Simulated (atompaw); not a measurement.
**Pseudopotential generation for magnesium: PAW (atompaw), PBEsol**

Do these settings give a usable potential? It is generated, then checked for scattering, ghosts and hardness.

Method: atompaw 4.2.0.5, PBEsol, scalar-relativistic.

**1. Starting point**

Typed settings, in words:

* element: magnesium (Mg, Z = 12)
* type: PAW
* frozen core: [He]
* valence charge: 10
* reference configuration: 2s2 2p6 3s1.5 3p0.5
* partial waves: 2s (bound): rc 1.00 bohr; 3s (bound): rc 1.15 bohr; 2p (bound): rc 0.90 bohr; 3p (bound): rc 1.15 bohr; 3d channel at 0.1 Ry: rc 1.15 bohr
* local potential: ultrasoft scheme with l = 3 at 0 Ry, radius 0.75 bohr
* core correction: smooth core density matched at 0.70 bohr
* augmentation charge: sinc compensation charge, radius 0.95 bohr; PAW radius 1.15 bohr; waves and projectors: custom rrkj gramschmidtortho

**2. Generating the potential**

Mg.input

```
Mg 12
GGA-PBESOL scalarrelativistic loggrid 1500 logderivrange -8 5 326
3 3 0 0 0 0
3 0 1.5
3 1 0.5
0 0 0
c
v
v
v
v
2
1.15 0.95 0.75 0.70
n
n
y
0.1
n
custom rrkj gramschmidtortho sinc
3 0 ultrasoft
1.00
1.15
0.90
1.15
1.15
PWSCFOUT
UPFDX 0.0125d0 UPFXMIN -7.d0 UPFZMESH 12.d0
END
```

Command:

```console
$ atompaw < Mg.input > Mg.log
```

The output, the file Mg (summary file):

```text
 Completed calculations for Mg (AE)

 Exchange-correlation type: GGA, Perdew-Burke-Ernzerhof modified (PBEsol)

 Radial integration grid is logarithmic 
 r0 =   6.5145318E-04 h =   7.8174382E-03   n =      1500 rmax =   8.0000000E+01

 Scalar relativistic calculation

 AEatom converged in  28 iterations
   nz     =  12.00
   delta  =       2.968405512639E-17

 All Electron Orbital energies:         
  n  l      occupancy      energy
  1  0      2.0000000E+00 -9.2441671E+01
  2  0      2.0000000E+00 -5.9288569E+00
  3  0      1.5000000E+00 -3.8107859E-01
  2  1      6.0000000E+00 -3.4997603E+00
  3  1      5.0000000E-01 -1.2554455E-01

 Total energy
   Total                    :     -399.55488455042001

 ---
 Completed calculations for Mg (SC)

 Exchange-correlation type: GGA, Perdew-Burke-Ernzerhof modified (PBEsol)

 Radial integration grid is logarithmic 
 r0 =   6.5145318E-04 h =   7.8174382E-03   n =      1500 rmax =   8.0000000E+01

 Scalar relativistic calculation

 SCatom converged in   1 iterations
   nz     =  12.00
   delta  =       1.453323008762E-18

 Valence Electron Orbital energies:         
  n  l      occupancy      energy
   2  0      2.0000000E+00 -5.9288569E+00
   3  0      1.5000000E+00 -3.8107859E-01
   2  1      6.0000000E+00 -3.4997603E+00
   3  1      5.0000000E-01 -1.2554455E-01

 Total energy
   Total                    :     -399.55488455049283
   Valence                  :     -140.27037741847488

 PAW parameters: 
       lmax =            2
         rc =    1.1553688038296428     
        irc =          958
   rc_shape =   0.95014748466531818     
    rc_vloc =   0.75138099596573094     
    rc_core =   0.70028871410052351     
   Vloc: Non norm-conserving form with l= 3;e=   0.0000E+00
   Projector type: RRKJ pseudization + Gram-Schmidt ortho.
   Sinc^2 compensation charge shape zeroed at   9.5015E-01

 Number of basis functions     5
 No.   n  nodes  l      Energy         Cp coeff         Occ
  1    2    1    0   -0.5928857E+01  0.1000000E+01  0.2000000E+01
  2    3    2    0   -0.3810786E+00 -0.2230970E+00  0.1500000E+01
  3    2    0    1   -0.3499760E+01  0.1000000E+01  0.6000000E+01
  4    3    1    1   -0.1255445E+00  0.2866176E+00  0.5000000E+00
  5  999    0    2    0.1000000E+00  0.1000000E+01  0.0000000E+00

 Eigenvalues of overlap operator (in the basis of projectors):
    1        1.26365618E-01
    2        1.59444233E+00
    3        1.18490751E+01
    4        6.29397553E+01
    5        3.23582644E+02

 Orbital leakage outside PAW augmentation regions
   orb  is_core?  %out_of_sphere
   1 0    T           0.00
   2 0    F           8.36
   3 0    F          97.35
   2 1    F          10.70
   3 1    F          98.70

 Summary of PAW energies
   Total valence energy     :   -140.27041885161293
   Smooth energy            :     59.61088764617750
   One center               :   -199.88130649779043
   Smooth kinetic           :     58.59803241438223
   Vloc energy              :    -11.36673374598219
   Smooth exch-corr         :    -13.14579082169726
   One-center xc            :    -18.55779562354370
```

Wall time 2.3 s (1 thread of Intel Xeon Platinum 8259CL at 2.50GHz, shared host).

All-electron and pseudo partial waves u(r) = r·R(r), from the program's wave files:

```
r (bohr)    3p AE    3p PS    3s AE    3s PS
   0.044   0.0131   0.0041  -0.1150   0.0709
   0.088   0.0406   0.0160  -0.1173   0.1393
   0.133   0.0724   0.0352  -0.0667   0.2041
   0.177   0.1014   0.0593   0.0011   0.2603
   0.221   0.1257   0.0867   0.0693   0.3077
   0.265   0.1445   0.1153   0.1294   0.3449
   0.310   0.1577   0.1433   0.1784   0.3715
   0.354   0.1652   0.1674   0.2130   0.3861
   0.398   0.1677   0.1865   0.2349   0.3894
   0.442   0.1661   0.1993   0.2452   0.3823
   0.487   0.1606   0.2052   0.2454   0.3651
   0.531   0.1523   0.2036   0.2370   0.3400
   0.575   0.1415   0.1952   0.2217   0.3082
   0.619   0.1288   0.1808   0.2008   0.2715
   0.663   0.1144   0.1617   0.1755   0.2312
   0.708   0.0985   0.1385   0.1462   0.1880
   0.752   0.0820   0.1137   0.1150   0.1450
   0.796   0.0647   0.0882   0.0821   0.1024
   0.840   0.0470   0.0630   0.0481   0.0608
   0.885   0.0285   0.0383   0.0128   0.0198
   0.929   0.0103   0.0156  -0.0219  -0.0185
   0.973  -0.0080  -0.0056  -0.0564  -0.0551
   1.017  -0.0262  -0.0254  -0.0904  -0.0900
   1.062  -0.0448  -0.0446  -0.1245  -0.1245
   1.106  -0.0627  -0.0627  -0.1569  -0.1569
   1.150  -0.0804  -0.0804  -0.1882  -0.1882
```

**3. Does it scatter like the atom?**

Taken from the files of the generation run. The phase is arctan(r·u′/u) with u = r·R, unwrapped, with energies in Ry. A pole is an energy at which the radial function vanishes at the test radius. The pseudo phase is shifted by a multiple of π to meet the all-electron one at the reference energy. Levels narrower than the energy grid can be missing from the poles. The last column is the largest difference on the grid between −1 and +1 Ry.

```tsv
channel	radius (bohr)	reference (Ry)	poles AE	poles PS	window around the reference with phases within 0.05 rad (Ry)	largest difference near zero (rad)
s	1.16	-0.38	-4.21	-4.21	the whole range	0.000
p	1.16	-0.13	-1.97	-1.97	the whole range	0.000
d	1.16	0.10	none	none	the whole range	0.000
```

Phases (rad) along the scan:

```
E (Ry)    s AE    s PS    d AE   d PS
 -8.00   0.799   0.800   1.298  1.299
 -7.52   0.547   0.548   1.292  1.292
 -7.04   0.074   0.075   1.285  1.286
 -6.56  -0.574  -0.574   1.278  1.278
 -6.08  -1.038  -1.038   1.270  1.270
 -5.60  -1.286  -1.286   1.262  1.262
 -5.12  -1.426  -1.426   1.253  1.253
 -4.64  -1.514  -1.514   1.243  1.243
 -4.16  -1.576  -1.576   1.232  1.232
 -3.68  -1.623  -1.622   1.220  1.220
 -3.20  -1.659  -1.659   1.207  1.207
 -2.72  -1.690  -1.690   1.192  1.192
 -2.24  -1.717  -1.717   1.176  1.176
 -1.76  -1.742  -1.742   1.158  1.158
 -1.28  -1.764  -1.764   1.138  1.138
 -0.80  -1.786  -1.786   1.115  1.115
 -0.32  -1.808  -1.808   1.088  1.088
  0.16  -1.829  -1.829   1.057  1.057
  0.64  -1.851  -1.851   1.021  1.021
  1.12  -1.875  -1.875   0.978  0.978
  1.60  -1.899  -1.899   0.926  0.926
  2.08  -1.926  -1.926   0.863  0.864
  2.56  -1.956  -1.955   0.785  0.786
  3.04  -1.989  -1.988   0.688  0.689
  3.52  -2.026  -2.024   0.564  0.567
  4.00  -2.070  -2.067   0.407  0.412
  4.48  -2.120  -2.115   0.213  0.222
  4.96  -2.180  -2.173  -0.013  0.000
```

**4. Cutoff and ghost test in a Bessel basis**

This step uses the generator's waves and projectors in a separate script. Basis: spherical Bessel functions vanishing at 20 bohr, q² up to the cutoff; potential fixed at the reference.

All-electron valence levels (Ry): 2s -5.9289, 3s -0.3811, 2p -3.4998, 3p -0.1255. The lowest levels of each channel (Ry) by cutoff; the last column sums, over occupied levels, occupation times the distance from the level at 400 Ry. A positive value at high cutoff is not a bound level.

```
cutoff (Ry)     s #1     s #2     p #1     p #2    d #1    f #1  Σ f·Δε (mRy)
          8  -4.9316  -0.2843  -1.2185  -0.0417  0.0381  0.0945       15869.6
         15  -5.6054  -0.3288  -2.3614  -0.0768  0.0380  0.0945        7580.1
         21  -5.8112  -0.3485  -2.7789  -0.0883  0.0380  0.0945        4628.8
         35  -5.9091  -0.3664  -3.2128  -0.1031  0.0380  0.0945        1795.0
         50  -5.9274  -0.3775  -3.3641  -0.1121  0.0380  0.0945         829.9
         60  -5.9285  -0.3800  -3.4260  -0.1174  0.0380  0.0945         449.7
         90  -5.9287  -0.3810  -3.4963  -0.1252  0.0380  0.0945          21.8
        100  -5.9288  -0.3810  -3.4987  -0.1255  0.0380  0.0945           7.2
        120  -5.9289  -0.3811  -3.4989  -0.1255  0.0380  0.0945           5.7
        160  -5.9289  -0.3811  -3.4996  -0.1255  0.0380  0.0945           1.5
        180  -5.9289  -0.3811  -3.4997  -0.1255  0.0380  0.0945           0.7
        230  -5.9289  -0.3811  -3.4998  -0.1255  0.0380  0.0945           0.5
        400  -5.9289  -0.3811  -3.4998  -0.1255  0.0380  0.0945           0.0
```

The sum stays within 10 mRy from 100 Ry and within 1 mRy from 180 Ry. The sum leaves out empty levels, which can need more. Ghost test: no level below the all-electron spectrum of its channel (s, p, d, f tested).

**5. Summary of results**

```
                                                quantity                              value
               cutoffs for 10 and 1 mRy, occupied levels                  100 Ry and 180 Ry
                                            bound ghosts                         none found
largest phase difference near zero energy, channels read                          0.000 rad
         lowest eigenvalue of the overlap (Bessel basis)                          0.051 (s)
        share of valence orbitals outside the PAW sphere  2s 8 %, 3s 97 %, 2p 11 %, 3p 99 %
                                                UPF file                            written
```

**Reading.** The potential is hard: the looser tolerance needs 100 Ry. The slowest occupied level is 2p: taken alone it needs 110 Ry to come within 1 mRy, against 90 Ry for 3p. It is free of bound ghosts as far as tested. Near zero energy the phases of the channels with partial waves agree within 0.001 rad. These are tests on the free atom; a crystal test is still owed.
